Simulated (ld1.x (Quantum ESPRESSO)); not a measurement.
# A PAW potential for cadmium, from input to tests, part 2 of 2

Do these settings give a usable potential? It is generated, then checked for transferability, scattering, ghosts and hardness.

ld1.x (Quantum ESPRESSO) 7.5; PBE, scalar-relativistic. The steps go on from the part before.

## (3) Configuration tests

Cd.test.in

```
 &input
   title='Cd', zed=48., rel=1, dft='PBE', iswitch=2,
   config='[Kr] 4d10 4f-2 5s2 5p0'
 /
 &test
   file_pseudo='Cd.UPF', nconf=8,
   configts(1)='4s2 4p6 4d10 5s2 5p0',
   configts(2)='4s2 4p6 4d10 5s1 5p0',
   configts(3)='4s2 4p6 4d10 5s0 5p0',
   configts(4)='4s2 4p6 4d9 5s0 5p0',
   configts(5)='4s1 4p6 4d10 5s2 5p0',
   configts(6)='4s2 4p6 4d10 5s1 5p1',
   configts(7)='4s2 4p6 4d10 5s0 5p2',
   configts(8)='4s2 4p5 4d10 5s2 5p0'
 /
```

Started as:

```console
$ ld1.x < Cd.test.in > Cd.test.out
```

Cd.test.out, the pseudopotential blocks:

```text
     ---------------------- Testing the pseudopotential ----------------------

     Cd
     scalar relativistic calculation

     atomic number is 48.00   valence charge is 20.00
     dft =SLA  PW   PBX  PBC   lsd =0 sic =0 latt =0  beta=0.20 tr2=1.0E-14
     mesh =1239 r(mesh) =  99.86297 xmin = -7.00 dx = 0.01250

     n l     nl             e AE (Ry)        e PS (Ry)    De AE-PS (Ry)
     1 0     4S   1( 2.00)       -7.78479       -7.78475       -0.00004
     2 1     4P   1( 6.00)       -4.92199       -4.92194       -0.00005
     3 2     4D   1(10.00)       -0.86235       -0.86232       -0.00003
     2 0     5S   1( 2.00)       -0.41595       -0.41594       -0.00001
     3 1     5P   1( 0.00)       -0.08698       -0.08698       -0.00001

     eps = 9.3E-15  iter =  9

     Etot =  -11189.313619 Ry,   -5594.656809 Ha, -152238.367353 eV
     Etotps =  -606.110113 Ry,    -303.055056 Ha,   -8246.548194 eV

     Ekin =     444.539215 Ry,     222.269607 Ha,    6048.264135 eV
     Encl =   -1033.291160 Ry,    -516.645580 Ha,  -14058.642424 eV
     Ehrt =     291.245325 Ry,     145.622663 Ha,    3962.594522 eV
     Ecxc =    -308.603493 Ry,    -154.301747 Ha,   -4198.764426 eV
     (Ecc =     -28.501757 Ry,     -14.250878 Ha,    -387.786155 eV)

     ---------------------- End of pseudopotential test ----------------------

     ---------------------- Testing the pseudopotential ----------------------

     Cd
     [...]
     n l     nl             e AE (Ry)        e PS (Ry)    De AE-PS (Ry)
     1 0     4S   1( 2.00)       -8.43427       -8.43266       -0.00160
     2 1     4P   1( 6.00)       -5.57265       -5.57178       -0.00087
     3 2     4D   1(10.00)       -1.50745       -1.50683       -0.00063
     2 0     5S   1( 1.00)       -0.95974       -0.95980        0.00006
     3 1     5P   1( 0.00)       -0.54202       -0.54252        0.00050

     eps = 9.5E-15  iter = 14

     Etot =  -11188.632128 Ry,   -5594.316064 Ha, -152229.095197 eV
     Etotps =  -605.428471 Ry,    -302.714235 Ha,   -8237.273982 eV
     dEtot_ae =       0.681491 Ry
     dEtot_ps =       0.681642 Ry,   Delta E=      -0.000151 Ry

     [...]
     ---------------------- End of pseudopotential test ----------------------

     ---------------------- Testing the pseudopotential ----------------------

     Cd
     [...]
     n l     nl             e AE (Ry)        e PS (Ry)    De AE-PS (Ry)
     1 0     4S   1( 2.00)       -9.17447       -9.17130       -0.00317
     2 1     4P   1( 6.00)       -6.31349       -6.31172       -0.00177
     3 2     4D   1(10.00)       -2.23756       -2.23626       -0.00129
     2 0     5S   1( 0.00)       -1.56658       -1.56670        0.00012
     3 1     5P   1( 0.00)       -1.07267       -1.07601        0.00334

     eps = 6.6E-15  iter = 19

     Etot =  -11187.373385 Ry,   -5593.686692 Ha, -152211.969123 eV
     Etotps =  -604.169403 Ry,    -302.084702 Ha,   -8220.143492 eV
     dEtot_ae =       1.940234 Ry
     dEtot_ps =       1.940710 Ry,   Delta E=      -0.000476 Ry

     [...]
     ---------------------- End of pseudopotential test ----------------------

     ---------------------- Testing the pseudopotential ----------------------

     Cd
     [...]
     n l     nl             e AE (Ry)        e PS (Ry)    De AE-PS (Ry)
     1 0     4S   1( 2.00)      -10.39555      -10.41056        0.01500  !
     2 1     4P   1( 6.00)       -7.51668       -7.52262        0.00594  !
     3 2     4D   1( 9.00)       -3.36791       -3.37576        0.00785  !
     2 0     5S   1( 0.00)       -2.37125       -2.37161        0.00037
     3 1     5P   1( 0.00)       -1.77919       -1.80608        0.02690  !

     eps = 2.3E-15  iter = 13

     Etot =  -11184.579779 Ry,   -5592.289889 Ha, -152173.960183 eV
     Etotps =  -601.372937 Ry,    -300.686468 Ha,   -8182.095631 eV
     dEtot_ae =       4.733840 Ry
     dEtot_ps =       4.737176 Ry,   Delta E=      -0.003336 Ry

     [...]
     ---------------------- End of pseudopotential test ----------------------

     ---------------------- Testing the pseudopotential ----------------------

     Cd
     [...]
     n l     nl             e AE (Ry)        e PS (Ry)    De AE-PS (Ry)
     1 0     4S   1( 1.00)       -8.93813       -8.96983        0.03171  !
     2 1     4P   1( 6.00)       -6.04628       -6.05563        0.00934  !
     3 2     4D   1(10.00)       -1.88772       -1.90284        0.01512  !
     2 0     5S   1( 2.00)       -1.08021       -1.07942       -0.00079
     3 1     5P   1( 0.00)       -0.61603       -0.62668        0.01065  !

     eps = 7.6E-15  iter = 17

     Etot =  -11180.970336 Ry,   -5590.485168 Ha, -152124.851203 eV
     Etotps =  -597.748732 Ry,    -298.874366 Ha,   -8132.785814 eV
     dEtot_ae =       8.343283 Ry
     dEtot_ps =       8.361381 Ry,   Delta E=      -0.018098 Ry

     [...]
     ---------------------- End of pseudopotential test ----------------------

     ---------------------- Testing the pseudopotential ----------------------

     Cd
     [...]
     n l     nl             e AE (Ry)        e PS (Ry)    De AE-PS (Ry)
     1 0     4S   1( 2.00)       -7.93034       -7.92372       -0.00662  !
     2 1     4P   1( 6.00)       -5.06808       -5.06052       -0.00756  !
     3 2     4D   1(10.00)       -1.00419       -1.00035       -0.00384
     2 0     5S   1( 1.00)       -0.50918       -0.50814       -0.00105
     3 1     5P   1( 1.00)       -0.15257       -0.15285        0.00028

     eps = 5.2E-15  iter = 34

     Etot =  -11188.970706 Ry,   -5594.485353 Ha, -152233.701793 eV
     Etotps =  -605.767568 Ry,    -302.883784 Ha,   -8241.887630 eV
     dEtot_ae =       0.342912 Ry
     dEtot_ps =       0.342545 Ry,   Delta E=       0.000367 Ry

     [...]
     ---------------------- End of pseudopotential test ----------------------

     ---------------------- Testing the pseudopotential ----------------------

     Cd
     [...]
     n l     nl             e AE (Ry)        e PS (Ry)    De AE-PS (Ry)
     1 0     4S   1( 2.00)       -8.05360       -8.03355       -0.02006  !
     2 1     4P   1( 6.00)       -5.19170       -5.16768       -0.02402  !
     3 2     4D   1(10.00)       -1.12300       -1.10900       -0.01400  !
     2 0     5S   1( 0.00)       -0.58278       -0.57796       -0.00483
     3 1     5P   1( 2.00)       -0.20444       -0.20437       -0.00007

     eps = 2.1E-15  iter = 26

     Etot =  -11188.602876 Ry,   -5594.301438 Ha, -152228.697212 eV
     Etotps =  -605.402454 Ry,    -302.701227 Ha,   -8236.920005 eV
     dEtot_ae =       0.710742 Ry
     dEtot_ps =       0.707659 Ry,   Delta E=       0.003084 Ry

     [...]
     ---------------------- End of pseudopotential test ----------------------

     ---------------------- Testing the pseudopotential ----------------------

     Cd
     [...]
     n l     nl             e AE (Ry)        e PS (Ry)    De AE-PS (Ry)
     1 0     4S   1( 2.00)       -8.90751       -8.91642        0.00891  !
     2 1     4P   1( 5.00)       -6.02005       -6.01402       -0.00603  !
     3 2     4D   1(10.00)       -1.87129       -1.87525        0.00396
     2 0     5S   1( 2.00)       -1.08041       -1.08005       -0.00036
     3 1     5P   1( 0.00)       -0.61638       -0.63362        0.01725  !

     eps = 4.5E-15  iter = 21

     Etot =  -11183.860025 Ry,   -5591.930012 Ha, -152164.167426 eV
     Etotps =  -600.655903 Ry,    -300.327952 Ha,   -8172.339890 eV
     dEtot_ae =       5.453594 Ry
     dEtot_ps =       5.454210 Ry,   Delta E=      -0.000616 Ry

     [...]
     ---------------------- End of pseudopotential test ----------------------
```

The tests as a table, with energies relative to 4s2 4p6 4d10 5s2 5p0.

```csv
valence configuration,charge,ΔE all-electron (eV),error AE − PS (meV)
4s2 4p6 4d10 5s1 5p0,+1,9.272,-2.1
4s2 4p6 4d10 5s0 5p0,+2,26.398,-6.5
4s2 4p6 4d9 5s0 5p0,+3,64.407,-45
4s1 4p6 4d10 5s2 5p0,+1,113.516,-246
4s2 4p6 4d10 5s1 5p1,0,4.666,+5.0
4s2 4p6 4d10 5s0 5p2,0,9.670,+42
4s2 4p5 4d10 5s2 5p0,+1,74.200,-8.4
```

## (4) Logarithmic derivatives

Taken from the files of the generation run. The phase is arctan(r·u′/u) with u = r·R, unwrapped, with energies in Ry. A pole is an energy at which the radial function vanishes at the test radius. The pseudo phase is shifted by a multiple of π to meet the all-electron one at the reference energy. Levels narrower than the energy grid can be missing from the poles. Left out: p, where the overlap operator is not positive , so their phases aren't trusted. The last column is the largest difference on the grid between −1 and +1 Ry.

| channel | radius (bohr) | reference (Ry) | poles AE | poles PS | window around the reference with phases within 0.05 rad (Ry) | largest difference near zero (rad) |
| --- | --- | --- | --- | --- | --- | --- |
| s | 2.01 | -0.42 | -7.71 | -7.71 | the whole range | 0.001 |
| d | 2.01 | -0.86 | -0.21 | -0.21 | the whole range | 0.000 |
| f | 2.01 | -0.10 | 4.70 | 4.73 | the whole range | 0.000 |

Phases (rad) along the scan:

```
E (Ry)    s AE    s PS    f AE    f PS
-10.00   1.390   1.390   1.425   1.425
 -9.52   1.381   1.381   1.422   1.422
 -9.04   1.369   1.369   1.419   1.419
 -8.56   1.347   1.346   1.415   1.416
 -8.08   1.252   1.252   1.412   1.412
 -7.60  -1.654  -1.654   1.408   1.408
 -7.12  -1.735  -1.735   1.403   1.403
 -6.64  -1.760  -1.760   1.399   1.399
 -6.16  -1.776  -1.776   1.394   1.394
 -5.68  -1.791  -1.791   1.388   1.388
 -5.20  -1.807  -1.807   1.382   1.382
 -4.72  -1.824  -1.824   1.375   1.375
 -4.24  -1.843  -1.843   1.368   1.368
 -3.76  -1.867  -1.867   1.359   1.359
 -3.28  -1.895  -1.895   1.349   1.349
 -2.80  -1.931  -1.932   1.338   1.338
 -2.32  -1.980  -1.980   1.325   1.325
 -1.84  -2.047  -2.047   1.310   1.310
 -1.36  -2.146  -2.146   1.292   1.292
 -0.88  -2.307  -2.307   1.269   1.269
 -0.40  -2.589  -2.589   1.240   1.240
  0.08  -3.074  -3.074   1.202   1.202
  0.56  -3.655  -3.656   1.147   1.147
  1.04  -4.059  -4.060   1.065   1.065
  1.52  -4.286  -4.287   0.924   0.924
  2.00  -4.420  -4.421   0.639   0.639
  2.48  -4.506  -4.508   0.001   0.001
  2.96  -4.566  -4.568  -0.798  -0.797
  3.44  -4.612  -4.614  -1.210  -1.208
  3.92  -4.647  -4.650  -1.404  -1.402
  4.40  -4.676  -4.679  -1.518  -1.514
  4.88  -4.701  -4.705  -1.598  -1.593
```

## (5) Plane-wave convergence, by spherical Bessel functions

A separate test, outside the generator: the pseudo-atom's Hamiltonian at the reference potential is diagonalised in spherical Bessel functions j_l(qr) that vanish at 20 bohr, with q² up to the cutoff.

No cutoffs are read. The overlap operator is not positive in p (lowest eigenvalue -1.696), so the test is not defined there. The ghost test is not conclusive.

## (6) What came out

This closing draws on all 2 parts.

```
                                                quantity                               value
                                                 cutoffs                      not determined
                                            bound ghosts                      not determined
                            largest test error (AE − PS)  -246 meV, for 4s1 4p6 4d10 5s2 5p0
largest phase difference near zero energy, channels read                           0.001 rad
         lowest eigenvalue of the overlap (Bessel basis)                          -1.696 (p)
```

**Reading.** The overlap operator is not positive definite in p, so a plane-wave run would break down once the basis is large enough. By total energies transferability is fair for so large an energy: the largest error is 246 meV on 113.5 eV, for 4s1 4p6 4d10 5s2 5p0. That test lies far up in energy; among those under 40 eV, nearer to bonding, the largest error is 42 meV. No cutoffs are read. Ghosts could not be judged. Near zero energy the phases of the channels with partial waves that could be evaluated agree within 0.001 rad. These are tests on the free atom; a crystal test is still owed.

Run time: the calculation behind this needed 2.2 s of wall time on one thread of Arm Neoverse V2. The machine was shared with other jobs, which can slow a run.
